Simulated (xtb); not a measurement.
**C3H4B (SMILES BC1=[C]C1): a chain of runs**

Aim: an optimisation with harmonic vibrations (doublet C3H4B, GFN1-xTB), then an optimisation with harmonic vibrations (singlet SiNH2F, GFN1-xTB), then an optimisation with harmonic vibrations (doublet C3H6BFNSi, GFN1-xTB) of C3H4B and its partners. 

The results are computed with xtb 6.7.1 later snapshot.

### 1 The structure to begin with

C3H4B: 8 atoms, total charge 0, spin state doublet. As SMILES, `BC1=[C]C1`. Geometry: relaxed at GFN2-xTB. The run starts from this shape.

Bond lengths: B1–C2 1.487 Å, C2–C3 1.310 Å, C2–C4 1.614 Å, C3–C4 1.461 Å, B1–H5 1.171 Å, B1–H6 1.169 Å, C4–H7 1.083 Å, C4–H8 1.082 Å. Some angles: B1–C2–C3 159.3°, B1–C2–C4 141.9°, C3–C2–C4 58.8°, C2–C3–C4 71.0°, C2–C4–C3 50.1°, C2–B1–H5 119.6°, C2–B1–H6 119.8°, C2–C4–H7 118.0°, C2–C4–H8 118.0°, C3–C4–H7 120.3°.

### 2 An optimisation with harmonic vibrations at GFN1-xTB (run 1)

start.xyz reads:

```xyz
8

B     -0.24021     1.51787     0.02080
C      0.27142     0.15573     0.32600
C      0.95958    -0.79141     0.91293
C      0.12418    -1.38670    -0.12671
H     -1.04156     1.65945    -0.82171
H      0.15558     2.43665     0.62570
H     -0.78681    -1.90911     0.13634
H      0.55783    -1.68246    -1.07335
```

Command:

```console
xtb start.xyz --ohess tight --gfn1 -u 1 > out.txt
```

Log:

```text
* xtb version 6.7.1
[...]
          :  # basis functions                  24          :
[...]
          :  # electrons                        19          :
[...]
          :  Hamiltonian                  GFN1-xTB          :
[...]
          :  net charge                          0          :
          :  unpaired electrons                  1          :
[...]
   *** convergence criteria satisfied after 10 iterations ***
[...]
   *** GEOMETRY OPTIMIZATION CONVERGED AFTER 6 ITERATIONS ***
[...]
   *** convergence criteria satisfied after 3 iterations ***
[...]
         ::                     SUMMARY                     ::
         :::::::::::::::::::::::::::::::::::::::::::::::::::::
         :: total energy              -9.679509828172 Eh    ::
         :: gradient norm              0.000143914372 Eh/a0 ::
         :: HOMO-LUMO gap              1.762175705694 eV    ::
         ::.................................................::
         :: SCC energy                -9.846749257277 Eh    ::
         :: -> electrostatic           0.001706539587 Eh    ::
         :: repulsion energy           0.169197615764 Eh    ::
         :: dispersion energy         -0.001958186659 Eh    ::
         :: halogen bond corr.         0.000000000000 Eh    ::
         :: add. restraining           0.000000000000 Eh    ::
         :: total charge               0.000000000000 e     ::
         :::::::::::::::::::::::::::::::::::::::::::::::::::::
[...]
        10        1.0000           -0.3777841             -10.2800 (HOMO)
        11                         -0.3130253              -8.5179 (LUMO)
[...]
          | TOTAL ENERGY               -9.679509828172 Eh   |
          | TOTAL ENTHALPY             -9.620314635945 Eh   |
          | TOTAL FREE ENERGY          -9.652886602737 Eh   |
          | GRADIENT NORM               0.000143914231 Eh/α |
[...]
```

Standard error:

```text
normal termination of xtb
```

It also wrote xtbopt.xyz:

```text
8
 energy: -9.679509828172 gnorm: 0.000143914372 xtb: 6.7.1
B           -0.24008960586980        1.50259881774556        0.01975013975814
C            0.27320378783090        0.14931306621891        0.32952198438790
C            0.96232592114008       -0.79714529847675        0.91214761313722
C            0.12453325431812       -1.38058825372218       -0.12438508277724
H           -1.04675116646219        1.66765190171467       -0.83269171513183
H            0.15604566943007        2.43862663876076        0.62883382318119
H           -0.78706681150085       -1.90581016013046        0.14172750129219
H            0.55780895121839       -1.67462671216286       -1.07490426391739
```

Wall time 0.29 s (1 thread of Arm Neoverse N1, shared host).

### 3 SiNH2F: an optimisation with harmonic vibrations at GFN1-xTB (run 2)

start.xyz reads:

```xyz
5
start
N     -0.421300     0.240100    -0.331100
Si     0.136100    -1.133600     0.505100
F      1.565400    -0.548800     1.001500
H      0.085400     1.109600    -0.420900
H     -1.315700     0.259100    -0.796000
```

Command:

```console
xtb start.xyz --gfn1 --uhf 0 --ohess tight > xtb.out 2> xtb.err
```

Log:

```text
* xtb version 6.7.1
[...]
          :  # basis functions                  22          :
[...]
          :  # electrons                        18          :
[...]
          :  Hamiltonian                  GFN1-xTB          :
[...]
          :  net charge                          0          :
          :  unpaired electrons                  0          :
[...]
   *** convergence criteria satisfied after 8 iterations ***
[...]
   *** GEOMETRY OPTIMIZATION CONVERGED AFTER 8 ITERATIONS ***
[...]
   *** convergence criteria satisfied after 3 iterations ***
[...]
         ::                     SUMMARY                     ::
         :::::::::::::::::::::::::::::::::::::::::::::::::::::
         :: total energy             -11.343919913100 Eh    ::
         :: gradient norm              0.000151351393 Eh/a0 ::
         :: HOMO-LUMO gap              4.218565211653 eV    ::
         ::.................................................::
         :: SCC energy               -11.406668429844 Eh    ::
         :: -> electrostatic           0.038757457545 Eh    ::
         :: repulsion energy           0.063736405758 Eh    ::
         :: dispersion energy         -0.000987889014 Eh    ::
         :: halogen bond corr.         0.000000000000 Eh    ::
         :: add. restraining           0.000000000000 Eh    ::
         :: total charge               0.000000000000 e     ::
         :::::::::::::::::::::::::::::::::::::::::::::::::::::
[...]
         9        2.0000           -0.3697314             -10.0609 (HOMO)
        10                         -0.2147019              -5.8423 (LUMO)
[...]
          | TOTAL ENERGY              -11.343919913100 Eh   |
          | TOTAL ENTHALPY            -11.311867344182 Eh   |
          | TOTAL FREE ENERGY         -11.343023919330 Eh   |
          | GRADIENT NORM               0.000151351337 Eh/α |
[...]
```

Standard error:

```text
normal termination of xtb
```

It also wrote vibspectrum:

```text
$vibrational spectrum
#  mode     symmetry     wave number   IR intensity    selection rules
#                         cm**(-1)      (km*mol⁻¹)        IR
     1                      -0.00         0.00000          -
     2                      -0.00         0.00000          -
     3                      -0.00         0.00000          -
     4                       0.00         0.00000          -
     5                       0.00         0.00000          -
     6                       0.00         0.00000          -
     7        a            257.95        12.72894         YES
     8        a            372.06        15.57840         YES
     9        a            558.56       268.28641         YES
    10        a            585.08       102.68231         YES
    11        a            733.87       273.47238         YES
    12        a            795.28       186.93643         YES
    13        a           1517.89       108.16206         YES
    14        a           3463.87         3.98257         YES
    15        a           3534.65         1.52332         YES
$end
```

It also wrote xtbopt.xyz:

```text
5
 energy: -11.343919913100 gnorm: 0.000151351393 xtb: 6.7.1
N           -0.43208674716436        0.23004563544752       -0.33255513553164
Si           0.15553755231791       -1.15099106204413        0.52209025378287
F            1.57310146939328       -0.54913747434977        1.00549826562302
H            0.06768400177452        1.10034335554295       -0.42619660729254
H           -1.31433680620422        0.29613921187289       -0.81023682230902
```

Wall time 0.15 s (1 thread of Arm Neoverse N1, shared host).

### 4 C3H6BFNSi: an optimisation with harmonic vibrations at GFN1-xTB (run 3)

struc.xyz reads:

```xyz
13

B     -0.24021     1.51787     0.02080
C      0.27142     0.15573     0.32600
C      0.95958    -0.79141     0.91293
C      0.12418    -1.38670    -0.12671
H     -1.04156     1.65945    -0.82171
H      0.15558     2.43665     0.62570
H     -0.78681    -1.90911     0.13634
H      0.55783    -1.68246    -1.07335
N     -2.80982     2.62197    -2.63687
Si    -3.99109     2.62040    -1.41147
F     -4.79427     1.28240    -1.85413
H     -2.73572     1.93264    -3.37184
H     -2.09860     3.33410    -2.69573
```

Command:

```console
xtb struc.xyz --gfn 1 --uhf 1 --ohess tight -P 1 > out.txt
```

Log:

```text
* xtb version 6.7.1
[...]
          :  # basis functions                  46          :
[...]
          :  # electrons                        37          :
[...]
          :  Hamiltonian                  GFN1-xTB          :
[...]
          :  net charge                          0          :
          :  unpaired electrons                  1          :
[...]
   *** convergence criteria satisfied after 14 iterations ***
[...]
   *** GEOMETRY OPTIMIZATION CONVERGED AFTER 65 ITERATIONS ***
[...]
   *** convergence criteria satisfied after 3 iterations ***
[...]
         ::                     SUMMARY                     ::
         :::::::::::::::::::::::::::::::::::::::::::::::::::::
         :: total energy             -21.027213525951 Eh    ::
         :: gradient norm              0.000168309879 Eh/a0 ::
         :: HOMO-LUMO gap              1.690200941029 eV    ::
         ::.................................................::
         :: SCC energy               -21.254441342397 Eh    ::
         :: -> electrostatic           0.038050572572 Eh    ::
         :: repulsion energy           0.231817475404 Eh    ::
         :: dispersion energy         -0.004589658958 Eh    ::
         :: halogen bond corr.         0.000000000000 Eh    ::
         :: add. restraining           0.000000000000 Eh    ::
         :: total charge              -0.000000000000 e     ::
         :::::::::::::::::::::::::::::::::::::::::::::::::::::
[...]
        19        1.0007           -0.3614243              -9.8349 (HOMO)
        20                         -0.2993106              -8.1447 (LUMO)
[...]
          | TOTAL ENERGY              -21.027213525951 Eh   |
          | TOTAL ENTHALPY            -20.934524039477 Eh   |
          | TOTAL FREE ENERGY         -20.985386233608 Eh   |
          | GRADIENT NORM               0.000168321008 Eh/α |
[...]
```

Standard error:

```text
normal termination of xtb
```

It also wrote xtbopt.xyz:

```text
13
 energy: -21.027213525951 gnorm: 0.000168309879 xtb: 6.7.1
B           -0.20097547562281        1.62652183577277        0.50458644060046
C            0.18674554222744        0.21915169495772        0.31567161418827
C            0.88180981475427       -0.89250936071931        0.39604987440910
C           -0.33459651116414       -1.11242966526185       -0.37817646079460
H           -1.22658957409620        2.03398629173075        0.03390853839001
H            0.47285852284814        2.38782430086328        1.11302737222080
H           -1.18124781002016       -1.62393523525339        0.06839508305722
H           -0.28795235930881       -1.17534177448671       -1.46076859694271
N           -2.76642161278117        2.46871936774245       -2.92194229036654
Si          -3.41813029977602        2.17806016351833       -1.35138131737403
F           -3.44120937717415        0.56753065428526       -1.37909187855431
H           -2.52644844219747        1.74409404523904       -3.58031745398073
H           -2.58731246049224        3.36992281462650       -3.32996415509729
```

Run time: 2.2 s. Hardware: 1 thread of Arm Neoverse N1, shared host.

### 5 Outcome

| quantity | value |
| --- | --- |
| run 1, GFN1-xTB: total energy at the end | -9.67951 Eh |
| run 1, GFN1-xTB: dipole moment | 1.40 D |
| run 1, GFN1-xTB: HOMO energy (partly filled) | -10.28 eV |
| run 1, GFN1-xTB: LUMO energy | -8.52 eV |
| run 1, GFN1-xTB: dispersion energy | -5.14 kJ/mol |
| run 1, GFN1-xTB: lowest harmonic wavenumber | 149 cm⁻¹ |
| run 1, GFN1-xTB: highest harmonic wavenumber | 3098 cm⁻¹ |
| run 1, GFN1-xTB: zero-point energy | 139.8 kJ/mol |
| SiNH2F: total energy at the end | -11.34392 Eh |
| SiNH2F: dipole moment | 2.29 D |
| SiNH2F: HOMO energy | -10.06 eV |
| SiNH2F: LUMO energy | -5.84 eV |
| SiNH2F: HOMO–LUMO gap | 4.22 eV |
| SiNH2F: dispersion energy | -2.59 kJ/mol |
| SiNH2F: lowest harmonic wavenumber | 258 cm⁻¹ |
| SiNH2F: highest harmonic wavenumber | 3535 cm⁻¹ |
| SiNH2F: zero-point energy | 70.7 kJ/mol |
| C3H6BFNSi: total energy at the end | -21.02721 Eh |
| C3H6BFNSi: dipole moment | 3.47 D |
| C3H6BFNSi: HOMO energy (partly filled) | -9.83 eV |
| C3H6BFNSi: LUMO energy | -8.14 eV |
| C3H6BFNSi: dispersion energy | -12.05 kJ/mol |
| C3H6BFNSi: lowest harmonic wavenumber | 7 cm⁻¹ |
| C3H6BFNSi: highest harmonic wavenumber | 3537 cm⁻¹ |
| C3H6BFNSi: zero-point energy | 211.0 kJ/mol |

All 18 modes (run 1, GFN1-xTB) are real, so the shape is a minimum at this level. Mulliken charges (run 1, GFN1-xTB) run from -0.07 on H5 to +0.17 on B1. All 9 modes (SiNH2F) are real, so the shape is a minimum at this level. Mulliken charges (SiNH2F) run from -0.48 on N1 to +0.37 on Si2. All 33 modes (C3H6BFNSi) are real, though the softest (7 cm⁻¹) is within numerical noise. Mulliken charges (C3H6BFNSi) run from -0.48 on N9 to +0.39 on Si10.
